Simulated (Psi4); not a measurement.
# SiH3Se (SMILES [SiH2][SeH]) at UCCSD/pcseg-1 (sweep point 6)

What is the vertical electron affinity of SiH3Se at UCCSD/pcseg-1 (sweep point 6)? 

Program for the calculation: Psi4 1.11.

## Step 1: The molecule

SiH3Se: 5 atoms, total charge 0, spin state doublet. As SMILES, `[SiH2][SeH]`. The shape is that of a PBE0-D4/def2-TZVP optimisation. This is one conformer, not always the lowest.

Bond lengths: Si1–Se2 2.272 Å, Si1–H3 1.492 Å, Si1–H4 1.489 Å, Se2–H5 1.469 Å. Angles: Si1–Se2–H5 93.1°, Se2–Si1–H3 111.1°, Se2–Si1–H4 104.9°, H3–Si1–H4 110.2°.

## Step 2: The energy at UCCSD/pcseg-1 (sweep point 6)

File input.dat:

```
memory 1600 mb

molecule {
  0 2
  Si     0.060900    -0.791800     0.205800
  Se     0.776600     1.182400    -0.661900
  H     -1.304300    -0.656200     0.791600
  H      0.034200    -1.731400    -0.948800
  H      0.482600     1.923300     0.572000
  symmetry c1
}

set globals {
  basis           pcseg-1
  reference       uhf
  puream          true
  scf_type        pk
  num_frozen_docc 14
  maxiter         150
}

energy("ccsd")
```

Command:

```
$ psi4 -i input.dat -o output.dat -n 1
```

output.dat:

```text
[...]
  Running in c1 symmetry.
[...]
  Nuclear repulsion =  147.937373273399146
[...]
  Multiplicity = 2
[...]
  Nalpha       = 26
  Nbeta        = 25
[...]
    Number of basis functions: 60
[...]
   @UHF iter   1: -2689.87848191977218   -2.90995e+00   1.30476e-02 DIIS/ADIIS
[...]
   @UHF iter  14: -2690.16940103496154   -3.18323e-12   6.69511e-09 DIIS
[...]
   @S^2 Observed:                7.557936079E-01
[...]
    Orbital Energies [Eh]
    ---------------------
    Alpha Occupied:
       1A   -460.751861     2A    -68.786292     3A    -60.588513
       4A    -54.233974     5A    -54.233686     6A    -54.232930
       7A     -8.891756     8A     -6.653473     9A     -6.651156
      10A     -6.646020    11A     -6.154438    12A     -4.275086
      13A     -4.266544    14A     -4.265562    15A     -2.646384
      16A     -2.644092    17A     -2.638003    18A     -2.635099
      19A     -2.634479    20A     -0.929648    21A     -0.707744
      22A     -0.536851    23A     -0.488494    24A     -0.450873
      25A     -0.392426    26A     -0.316911
    Alpha Virtual:
[...]
  @UHF Final Energy: -2690.16940103496154
   => Energetics <=
    Nuclear Repulsion Energy =            147.9373732733991460
    One-Electron Energy =               -4041.4023488948855629
    Two-Electron Energy =                1203.2955745865249355
    Total Energy =                      -2690.1694010349610835
  UHF NO Occupations:
  HONO-2 :   24  A 1.9995862
  HONO-1 :   25  A 1.9978259
[...]
 Multipole Moments:
 ------------------------------------------------------------------------------------
     Multipole            Electronic (a.u.)      Nuclear  (a.u.)        Total (a.u.)
 ------------------------------------------------------------------------------------
 L = 1.  Multiply by 2.5417464519 to convert [e a0] to [Debye]
 Dipole X            :          4.5666675           -4.6975780           -0.1309105
 Dipole Y            :          8.1066892           -8.3062350           -0.1995458
 Dipole Z            :         -3.8489549            4.2970596            0.4481046
 Magnitude           :                                                    0.5076947
[...]
      * MP2 total energy                      = -2690.373039992866325
[...]
      * CCSD total energy                     = -2690.404953137468965
[...]
```

It took 16 s on 1 thread of Intel Xeon Platinum 8488C (Sapphire Rapids), shared host; peak memory 0.25 GiB.

## Step 3: The singlet anion at the same level

File calc.dat:

```
memory 1.6 GB

molecule geom {
  -1 1
  Si     0.060900    -0.791800     0.205800
  Se     0.776600     1.182400    -0.661900
  H     -1.304300    -0.656200     0.791600
  H      0.034200    -1.731400    -0.948800
  H      0.482600     1.923300     0.572000
  symmetry c1
}

set {
  basis pcseg-1
  puream true
  scf_type pk
  num_frozen_docc 14
}

energy('ccsd')
```

Command:

```
$ psi4 -n 1 calc.dat calc.out
```

calc.out:

```text
[...]
  Running in c1 symmetry.
[...]
  Nuclear repulsion =  147.937373273399146
[...]
  Multiplicity = 1
[...]
  Nalpha       = 26
  Nbeta        = 26
[...]
    Number of basis functions: 60
[...]
   @RHF iter   1: -2689.84924032127628   -2.88071e+00   1.33300e-02 DIIS/ADIIS
[...]
   @RHF iter  12: -2690.16668534298060   -6.82121e-12   4.19198e-09 DIIS
[...]
    Orbital Energies [Eh]
    ---------------------
    Doubly Occupied:
       1A   -460.548860     2A    -68.521878     3A    -60.385709
       4A    -54.031383     5A    -54.030711     6A    -54.030144
       7A     -8.688475     8A     -6.451378     9A     -6.447519
      10A     -6.442508    11A     -5.888729    12A     -4.003647
      13A     -4.002500    14A     -4.001072    15A     -2.444140
      16A     -2.441374    17A     -2.435759    18A     -2.431283
      19A     -2.430908    20A     -0.724297    21A     -0.461979
      22A     -0.332789    23A     -0.267937    24A     -0.234971
      25A     -0.179633    26A     -0.029702
[...]
  @RHF Final Energy: -2690.16668534298060
   => Energetics <=
    Nuclear Repulsion Energy =            147.9373732733991460
    One-Electron Energy =               -4052.4295419614882121
    Two-Electron Energy =                1214.3254833451080685
    Total Energy =                      -2690.1666853429805997
[...]
 Multipole Moments:
 ------------------------------------------------------------------------------------
     Multipole            Electronic (a.u.)      Nuclear  (a.u.)        Total (a.u.)
 ------------------------------------------------------------------------------------
 L = 1.  Multiply by 2.5417464519 to convert [e a0] to [Debye]
 Dipole X            :          4.9887037           -4.6975780            0.2911257
 Dipole Y            :         10.3090706           -8.3062350            2.0028356
 Dipole Z            :         -5.2580426            4.2970596           -0.9609830
 Magnitude           :                                                    2.2404449
[...]
      * MP2 total energy                      = -2690.390539486952093
[...]
      * CCSD total energy                     = -2690.423632486455062
[...]
```

Run time: 10 s. Hardware: 1 thread of Intel Xeon Platinum 8488C (Sapphire Rapids), shared host; peak memory 0.25 GiB.

## Step 4: Outcome

Level: UCCSD/pcseg-1 (sweep point 6), 14 core orbitals frozen.

```
                                                                  quantity           value
                                              doublet SiH3Se: total energy  -2690.40495 Eh
doublet SiH3Se: HOMO energy (Hartree–Fock orbitals) (highest over α and β)        -8.62 eV
 doublet SiH3Se: LUMO energy (Hartree–Fock orbitals) (lowest over α and β)         0.82 eV
              doublet SiH3Se: correlation energy (14 core orbitals frozen)      -235.6 mEh
                         doublet SiH3Se: ⟨S²⟩ of the reference determinant           0.756
                                             doublet SiH3Se: T1 diagnostic           0.017
                                               singlet anion: total energy  -2690.42363 Eh
                        singlet anion: HOMO energy (Hartree–Fock orbitals)        -0.81 eV
                        singlet anion: LUMO energy (Hartree–Fock orbitals)         7.95 eV
      singlet anion: HOMO–LUMO gap (to an unbound level, set by the basis)         8.76 eV
               singlet anion: correlation energy (14 core orbitals frozen)      -256.9 mEh
                                              singlet anion: T1 diagnostic           0.008
                         vertical electron affinity (to the singlet anion)        0.508 eV
```

What this shows: At fixed nuclei the extra electron is bound by 0.51 eV (49.0 kJ/mol). The basis has no diffuse functions, so the error can be as large as this value.
